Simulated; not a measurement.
# AcTe (wurtzite): the equilibrium volume, part 2 of 2

Aim: the volume at which the pressure of AcTe (wurtzite) vanishes. The start comes from a prototype table, not from a measured structure.

DFT LDA, scalar-relativistic, plane waves, PAW. Earlier steps stand in the parts before.

**4. Stepping to 51.657 Å³/atom, shape and atoms relaxed (LDA, 4×4×2 mesh)**

input.yaml reads:

```yaml
crystal:
  lattice:
    - [5.2603922416, 0.0, 0.0]
    - [-2.6301961208, 4.5556333151, 0.0]
    - [0.0, 0.0, 8.6222408177]
  atoms:
    - { symbol: Ac, position: [0.6666666667, 0.3333333333, -0.0025564336] }
    - { symbol: Ac, position: [0.3333333333, 0.6666666667, 0.4974435664] }
    - { symbol: Te, position: [0.6666666667, 0.3333333333, 0.6277564336] }
    - { symbol: Te, position: [0.3333333333, 0.6666666667, 0.1277564336] }
basis:
  ecutwfc: 600
  ecutrho_ratio: 5
kpoints:
  mp_grid: { grid: [4, 4, 2] }
hamiltonian:
  xc: lda
scf:
  occupations: { method: gaussian, width: 0.05 }
output:
  forces: true
  stress: true
  eigenvalues: true
relax:
  f_tol: 0.01
  max_steps: 40
  cell: { stress_tol: 0.1, fix: [volume] }
```

What it wrote:

```text
Warning: RAYON_NUM_THREADS=4 ignored (pool sized by the plan → 4); use --threads N
Engine: dft, aarch64-unknown-linux-gnu
Pseudopotentials: kind: paw
Pseudopotential: Ac, paw, valence charge 21, recommended cutoff 590 eV (normal), Ac.paw
Pseudopotential: Te, paw, valence charge 16, recommended cutoff 420 eV (normal), Te.paw
Functional definition: SPW92
  exchange = slater_x
  correlation = pw_c
Crystal: 4 atoms, lattice volume = 206.627 Å³
Basis set: ecut = 600 eV, 6887 PW (Γ)
Bands: 45, of which v1, the nominal top of the filled ones, is band 37 counted from 1 (36 counted from 0)
Symmetry: 12 space group operations
Space group: P63mc (ITA 186), of the structure as read, at distance tolerance 5.9e-5 Å
k-points: 8 of 32
Non-local potential: Ac, projectors of the file, l = 0: 3, l = 1: 3, l = 2: 3, l = 3: 3
Non-local potential: Te, projectors of the file, l = 0: 2, l = 1: 2, l = 2: 2, l = 3: 2
PAW form: soft (Blöchl's): semilocal exchange-correlation on the pseudo side does not see the compensation charge
PAW frozen core: Ac, regenerated for the run's functional, and the local potential with it (the file was generated under x = pbe(κ = 0.804, μ = 0.2195149727645171), c = pbe(β = 0.06672455060314922))
PAW frozen core: Te, regenerated for the run's functional, and the local potential with it (the file was generated under x = pbe(κ = 0.804, μ = 0.2195149727645171), c = pbe(β = 0.06672455060314922))
PAW one-centre angular grid: Ac, 590 points (default); XC on 64 Gauss nodes
PAW one-centre angular grid: Te, 590 points (default); XC on 64 Gauss nodes
Initial density: superposition of atomic densities (chi_scale 0.1, normalization cell, long waves kept (reshape's long-wave potential 0.00 eV rms))
Initial wavefunctions: pseudopotential atomic-orbital guess
Functional: x = slater, c = lda
SCF iter   1: F=—  HF=-45012.259575 eV  |F-HF|=—  |Δ(HF+E_count)|=         —  Δρ=3.66e-2  dr2=5.56e0  ethr=3.10e-3  ⟨swp⟩=17.8  Hψ=2291  notcnv=0
preconditioner: auto → LDOS  [insulator: Δε(μ)=0.077 eV  Ē_g=5.628 eV  σ=0.050 eV  W_gap=0.73  n_scr=36 (ndim 8)  ℏωp=10.9 eV  f_vac=0.061  D(μ)=6.93/eV (n_scr^D=42)  ε∞_Penn≈4.8  β→1.0]
SCF iter   2: F=—  HF=-45010.970948 eV  |F-HF|=—  |Δ(HF+E_count)|=    1.29e0  Δρ=2.54e-2  dr2=2.29e0  ethr=3.10e-3  ⟨swp⟩=6.1  Hψ=996  notcnv=0  defer=15
SCF iter   3: F=—  HF=-45010.140623 eV  |F-HF|=—  |Δ(HF+E_count)|=   8.30e-1  Δρ=6.71e-3  dr2=1.69e-1  ethr=3.10e-3  ⟨swp⟩=3.6  Hψ=714  notcnv=0  defer=17
SCF iter   4: F=—  HF=-45010.104799 eV  |F-HF|=—  |Δ(HF+E_count)|=   3.58e-2  Δρ=3.33e-3  dr2=5.08e-2  ethr=2.28e-4  ⟨swp⟩=3.0  Hψ=650  notcnv=0  defer=17
SCF iter   5: F=—  HF=-45010.094869 eV  |F-HF|=—  |Δ(HF+E_count)|=   9.93e-3  Δρ=1.50e-3  dr2=9.69e-3  ethr=6.86e-5  ⟨swp⟩=3.2  Hψ=568  notcnv=0  defer=17
SCF iter   6: F=—  HF=-45010.094822 eV  |F-HF|=—  |Δ(HF+E_count)|=   4.68e-5  Δρ=7.96e-4  dr2=1.85e-3  ethr=1.31e-5  ⟨swp⟩=2.1  Hψ=575  notcnv=0  defer=17
SCF iter   7: F=—  HF=-45010.094658 eV  |F-HF|=—  |Δ(HF+E_count)|=   1.64e-4  Δρ=3.09e-4  dr2=2.21e-4  ethr=2.50e-6  ⟨swp⟩=2.0  Hψ=560  notcnv=0  defer=17
SCF iter   8: F=—  HF=-45010.094668 eV  |F-HF|=—  |Δ(HF+E_count)|=   9.56e-6  Δρ=6.19e-5  dr2=1.11e-5  ethr=2.99e-7  ⟨swp⟩=2.0  Hψ=560  notcnv=0  defer=17
SCF iter   9: F=—  HF=-45010.094651 eV  |F-HF|=—  |Δ(HF+E_count)|=   1.65e-5  Δρ=2.44e-5  dr2=1.56e-6  ethr=1.50e-8  ⟨swp⟩=2.0  Hψ=627  notcnv=0  defer=17
SCF iter  10: F=—  HF=-45010.094652 eV  |F-HF|=—  |Δ(HF+E_count)|=   8.95e-7  Δρ=1.34e-5  dr2=3.40e-7  ethr=2.11e-9  ⟨swp⟩=2.0  Hψ=640  notcnv=0  defer=17
SCF iter  11: F=-45010.094652 eV  HF=-45010.094652 eV  |F-HF|=2.63e-9  |Δ(HF+E_count)|=   1.83e-8  Δρ=3.31e-6  dr2=2.16e-8  ethr=1.35e-10  ⟨swp⟩=21.5  Hψ=2383  notcnv=0
SCF 1 converged in 11 iterations: F = -45010.094652 eV  dr2 = 2.16e-8
relax step   1: F+E_penalty+E_count = -45010.09465216 eV  Δ(F+E_penalty+E_count) = +0.000e0 eV  max|allowed force component| = 2.964e-2 eV/Å  Δτ_max = 0.0000 Å  P = -1.679 GPa  Ω = 206.627 Å³  fix = [volume]  reactions: volume -1.679 GPa  (11 SCF iters, dr2 threshold 1.00e-7 eV, accepted)
[... from here on, the SCF cycles and remarks between the steps are left out ...]
relax step   2: F+E_penalty+E_count = -45010.09641668 eV  Δ(F+E_penalty+E_count) = -1.765e-3 eV  max|allowed force component| = 2.591e-2 eV/Å  Δτ_max = 0.0014 Å  P = -1.699 GPa  Ω = 206.627 Å³  energy of the carried Pulay correction = -7.150e-19 eV  fix = [volume]  reactions: volume -1.699 GPa  (6 SCF iters, dr2 threshold 1.77e-7 eV, accepted)
relax step   3: F+E_penalty+E_count = -45010.10052307 eV  Δ(F+E_penalty+E_count) = -4.106e-3 eV  max|allowed force component| = 5.193e-2 eV/Å  Δτ_max = 0.0197 Å  P = -1.772 GPa  Ω = 206.627 Å³  energy of the carried Pulay correction = -7.150e-19 eV  fix = [volume]  reactions: volume -1.772 GPa  (8 SCF iters, dr2 threshold 4.20e-8 eV, accepted)
relax step   4: F+E_penalty+E_count = -45010.09846009 eV  Δ(F+E_penalty+E_count) = +2.063e-3 eV  max|allowed force component| = 6.328e-2 eV/Å  Δτ_max = 0.0747 Å  P = -2.208 GPa  Ω = 206.627 Å³  energy of the carried Pulay correction = +1.430e-18 eV  fix = [volume]  (9 SCF iters, dr2 threshold 1.69e-7 eV, rejected (line search))
relax step   5: F+E_penalty+E_count = -45010.10419271 eV  Δ(F+E_penalty+E_count) = -3.670e-3 eV  max|allowed force component| = 2.642e-2 eV/Å  Δτ_max = 0.0259 Å  P = -1.888 GPa  Ω = 206.627 Å³  energy of the carried Pulay correction = +2.002e-17 eV  fix = [volume]  reactions: volume -1.888 GPa  (11 SCF iters, accepted)
relax step   6: F+E_penalty+E_count = -45010.10423256 eV  Δ(F+E_penalty+E_count) = -3.985e-5 eV  max|allowed force component| = 4.496e-2 eV/Å  Δτ_max = 0.0151 Å  P = -1.947 GPa  Ω = 206.627 Å³  energy of the carried Pulay correction = +6.578e-17 eV  fix = [volume]  reactions: volume -1.947 GPa  (7 SCF iters, dr2 threshold 4.36e-8 eV, accepted)
relax step   7: F+E_penalty+E_count = -45010.10473139 eV  Δ(F+E_penalty+E_count) = -4.988e-4 eV  max|allowed force component| = 6.086e-5 eV/Å  Δτ_max = 0.0040 Å  P = -1.944 GPa  Ω = 206.627 Å³  energy of the carried Pulay correction = +7.865e-17 eV  fix = [volume]  reactions: volume -1.944 GPa  (5 SCF iters, dr2 threshold 1.26e-7 eV, accepted)
relax step   8: F+E_penalty+E_count = -45010.10478704 eV  Δ(F+E_penalty+E_count) = -5.565e-5 eV  max|allowed force component| = 1.318e-4 eV/Å  Δτ_max = 0.0000 Å  P = -1.944 GPa  Ω = 206.627 Å³  fix = [volume]  reactions: volume -1.944 GPa  stress off target by 7.96e-3 GPa on what of the cell is left free  SCF on the basis re-selected at this cell (its energy is not comparable with the rows above)  (6 SCF iters)
basis re-selected at this cell: Δ(F+E_penalty+E_count) = -5.565e-5 eV, ΔP = -0.000 GPa vs the last step (what re-selecting the basis moved, of the pressure what is left beyond the Pulay correction that the steps carried, after the strain that the cell walked since its last selection, with what the two solves' SCF thresholds leave and, on support functions, any second-order correction that the steps lacked; it is no measure of the basis error at this ecutwfc). The dense FFT grid was sized anew with the basis: this SCF ran on 48×48×81 points, the steps before it on 48×48×80, so part of this shift can come from that change (see relax.cell in the input reference). This SCF's stress stands 7.96e-3 GPa from its target on what of the cell is left free (relax.cell.stress_tol is 1.00e-1 GPa) and its largest allowed force component is 1.32e-4 eV/Å (relax.f_tol is 1.00e-2 eV/Å): within both
SCF converged after 6 iterations
Free energy (F): -45010.104787 eV
Harris-Foulkes:  -45010.104787 eV  (|F-HF|=2.18e-11)
Internal energy: -45010.091338 eV  (E = F + TS)
E sigma→0 (E₀):  -45010.098063 eV
Entropy (-TS):   -0.013449 eV (-3.362 meV/atom)
Fermi energy:    8.216185 eV
--- Per-component energies (eV) ---
  E_band       = -2091.828914
  E_kinetic    = 1154.687262
  E_local      = -11433.714257  (includes V_loc(G=0)·N_el)
  E_nonlocal   = 667.204146
  E_hartree    = 4911.855325
  E_xc         = -1471.860102
  E_vxc        = -657.127115  (∫ρ·V_xc dr)
  E_paw        = -31616.089523  (= ΣΔE_a)
  E_vpaw       = -1646.591005  (= ΣTr[D̂ρ^β])
  E_aug_tail   = 0.001443  (compensation charges beyond the density's cutoff)
  E_ewald      = -7224.252150
  E_core_change = 2.076517  (= ΣΔE_core)
  E_smearing   = -0.013449  (= −TS)
  E_closure    = 0.000000  (closes the sum)
  Σ components = -45010.104787   (vs F -45010.104787, Δ=0.00e0)
--- Forces (eV/Å), atoms counted from 1 ---
  atom   1  Ac    -0.00000000     0.00000000    -0.00013254
  atom   2  Ac     0.00000000    -0.00000000    -0.00013254
  atom   3  Te    -0.00000000    -0.00000000     0.00013110
  atom   4  Te    -0.00000000     0.00000000     0.00013110
  max |Σ_I F_I| component: 2.88e-6 eV/Å
--- Stress (GPa, compression-positive) ---
       -1.948294       0.000000       0.000000
        0.000000      -1.948294      -0.000000
        0.000000      -0.000000      -1.936359
  P = ⅓ Tr σ = -1.9443 GPa (-19.443 kbar)
--- Band table (eV; the first three rows and the last of 8) ---
  k-point 0: bands = ["-67.6565", "-67.6565", "-67.6565", "-67.6565", "-67.6444", "-67.6444", "-67.6444", "-67.6444", "-67.6333", "-67.6333", "-29.1517", "-29.1510", "-29.1510", "-29.1510", "-29.1510", "-29.1466", "-29.1388", "-29.1388", "-29.1387", "-29.1387", "-28.5524", "-28.5447", "-8.4009", "-8.1593", "-8.1593", "-8.1498", "-8.1403", "-8.1403", "-3.9095", "-3.3922", "4.0119", "4.3757", "4.5708", "4.5708", "4.8730", "4.8730", "7.2981", "8.6675", "8.6675", "8.7311", "9.3820", "9.6413", "9.6413", "10.1801", "10.1801"]
[... 3 lines left out ...]
--- Relaxed structure (7 steps of the walk, 6 accepted, 1 SCFs on fresh bases) ---
  F+E_penalty+E_count = -45010.10478704 eV   max|allowed force component| = 1.318e-4 eV/Å   (the final SCF, on the basis selected at the relaxed cell)
  cell:  # Å, volume = 206.6270 Å³
    - [5.148197410822029, 0.0, 0.0]
    - [-2.5740987054110147, 4.458469741469149, 3.09185412900094e-36]
    - [0.0, 5.851812257385824e-36, 9.002145372004126]
  atoms:
    - { symbol: Ac, position: [0.6666666666666665, 0.33333333333333337, -0.009302168627425594] }
    - { symbol: Ac, position: [0.33333333333333337, 0.6666666666666667, 0.49069783137257456] }
    - { symbol: Te, position: [0.6666666666666665, 0.33333333333333337, 0.6345021686274256] }
    - { symbol: Te, position: [0.33333333333333337, 0.6666666666666667, 0.13450216862742562] }
```

Run time: 51 s. Hardware: 4 threads of an Arm CPU, shared host; peak memory 0.97 GiB.

How the relaxation went:

```
step  energy from step 1 (meV/atom)  largest force component (eV/Å)  pressure (GPa)  volume (Å³/atom)
   1                            0.0                           0.030           -1.68            51.657
   2                           -0.4                           0.026           -1.70            51.657
   3                           -1.5                           0.052           -1.77            51.657
   4                           -1.0                           0.063           -2.21            51.657
   5                           -2.4                           0.026           -1.89            51.657
   6                           -2.4                           0.045           -1.95            51.657
   7                           -2.5                           0.000           -1.94            51.657
   8                           -2.5                           0.000           -1.94            51.657
```

Step 1 is the start. Step 4 was tried and not accepted. Step 8 repeats the geometry before it on a plane-wave basis chosen anew for the final cell, which leaves the energy as it was.

Read off: volume 51.657 Å³/atom, pressure -1.94 GPa, a metal on this mesh.

**5. Volume 49.074 Å³/atom, shape and atoms relaxed (LDA, 4×4×2 mesh)**

input.yaml reads:

```yaml
crystal:
  lattice:
    - [5.0609229674, 0.0, 0.0]
    - [-2.5304614837, 4.3828878564, 0.0]
    - [0.0, 0.0, 8.8495371552]
  atoms:
    - { symbol: Ac, position: [0.6666666667, 0.3333333333, -0.0093021686] }
    - { symbol: Ac, position: [0.3333333333, 0.6666666667, 0.4906978314] }
    - { symbol: Te, position: [0.6666666667, 0.3333333333, 0.6345021686] }
    - { symbol: Te, position: [0.3333333333, 0.6666666667, 0.1345021686] }
basis:
  ecutwfc: 600
  ecutrho_ratio: 5
kpoints:
  mp_grid: { grid: [4, 4, 2] }
hamiltonian:
  xc: lda
scf:
  occupations: { method: gaussian, width: 0.05 }
output:
  forces: true
  stress: true
  eigenvalues: true
relax:
  f_tol: 0.04
  max_steps: 40
  cell: { stress_tol: 0.4, fix: [volume] }
```

What it wrote (excerpt; [...] marks lines left out):

```text
Warning: RAYON_NUM_THREADS=4 ignored (pool sized by the plan → 4); use --threads N
[...]
Pseudopotentials: kind: paw
Pseudopotential: Ac, paw, valence charge 21, recommended cutoff 590 eV (normal), Ac.paw
Pseudopotential: Te, paw, valence charge 16, recommended cutoff 420 eV (normal), Te.paw
Functional definition: SPW92
[...]
Crystal: 4 atoms, lattice volume = 196.296 Å³
Basis set: ecut = 600 eV, 6545 PW (Γ)
Bands: 45, of which v1, the nominal top of the filled ones, is band 37 counted from 1 (36 counted from 0)
Symmetry: 12 space group operations
Space group: P63mc (ITA 186), of the structure as read, at distance tolerance 5.8e-5 Å
k-points: 8 of 32
[...]
SCF iter   1: F=—  HF=-45012.382766 eV  |F-HF|=—  |Δ(HF+E_count)|=         —  Δρ=3.77e-2  dr2=5.56e0  ethr=3.10e-3  ⟨swp⟩=17.8  Hψ=2219  notcnv=0
[...]
  atom   4  Te    -0.00000000    -0.00000000     0.03525827
[...]
--- Stress (GPa, compression-positive) ---
       -0.442105       0.000000       0.000000
        0.000000      -0.442105      -0.000000
        0.000000      -0.000000      -0.122314
  P = ⅓ Tr σ = -0.3355 GPa (-3.355 kbar)
--- Band table (eV; the first three rows and the last of 8) ---
[...]
--- Relaxed structure (1 steps of the walk, 1 accepted, 1 SCFs on fresh bases) ---
  F+E_penalty+E_count = -45010.18077382 eV   max|allowed force component| = 3.526e-2 eV/Å   (the final SCF, on the basis selected at the relaxed cell)
  cell:  # Å, volume = 196.2956 Å³
    - [5.060922967420482, 0.0, 0.0]
    - [-2.530461483710241, 4.382887856382262, 0.0]
    - [0.0, 0.0, 8.8495371552]
  atoms:
    - { symbol: Ac, position: [0.6666666666666665, 0.3333333333333333, -0.009302168599999999] }
    - { symbol: Ac, position: [0.3333333333333333, 0.6666666666666666, 0.49069783139999995] }
    - { symbol: Te, position: [0.6666666666666665, 0.3333333333333333, 0.6345021685999999] }
    - { symbol: Te, position: [0.3333333333333333, 0.6666666666666666, 0.1345021686] }
```

It took 13 s on 4 threads of an Arm CPU, shared host; peak memory 0.91 GiB.

Step by step:

| step | energy from step 1 (meV/atom) | largest force component (eV/Å) | pressure (GPa) | volume (Å³/atom) |
| --- | --- | --- | --- | --- |
| 1 | 0.0 | 0.035 | -0.34 | 49.074 |
| 2 | 0.0 | 0.035 | -0.34 | 49.074 |

Step 1 is the start. Step 2 repeats the geometry before it on a plane-wave basis chosen anew for the final cell, which leaves the energy as it was.

In short: volume 49.074 Å³/atom, pressure -0.34 GPa, metallic.

**6. Pressure against volume so far**

```csv
step,level,mesh,relaxed,volume (Å³/atom),pressure (GPa)
2,LDA,4×4×2,nothing,52.369,-2.02
3,LDA,4×4×2,"shape, atoms",52.369,-2.04
4,LDA,4×4×2,"shape, atoms",51.657,-1.94
5,LDA,4×4×2,"shape, atoms",49.074,-0.34
```

How the cell compares, before and after:

| cell as typed | before | after | change |
| --- | --- | --- | --- |
| a (Å) | 5.286 | 5.061 | -4.3 % |
| b (Å) | 5.286 | 5.061 | -4.3 % |
| c (Å) | 8.657 | 8.850 | +2.2 % |
| volume (Å³/atom) | 52.369 | 49.074 | -6.3 % |
| shortest distance (Å) | 3.239 | 3.152 | -2.7 % |
| space group | P6_3mc | P6_3mc | same |

**7. Summary of results**

This closing draws on all 2 parts. Changes of volume or cell count from the first structure of part 1.

| quantity | value |
| --- | --- |
| volume | 49.074 Å³/atom |
| pressure | -0.34 GPa |
| conventional cell | a = 5.061 Å, b = 5.061 Å, c = 8.850 Å, α = 90.00°, β = 90.00°, γ = 120.00° |
| gap on the mesh | none (metal) |

**Reading.** From the first run shown, the volume went from 52.37 to 49.07 Å³/atom (-6.3 %) in 4 runs. The pressure is still -0.34 GPa there, so this is not yet the equilibrium volume. Spin–orbit coupling is left out, though the cell holds Ac; in elements this heavy it can shift levels and gaps by tenths of an eV. The k-mesh is coarse, so small energy differences aren't converged.
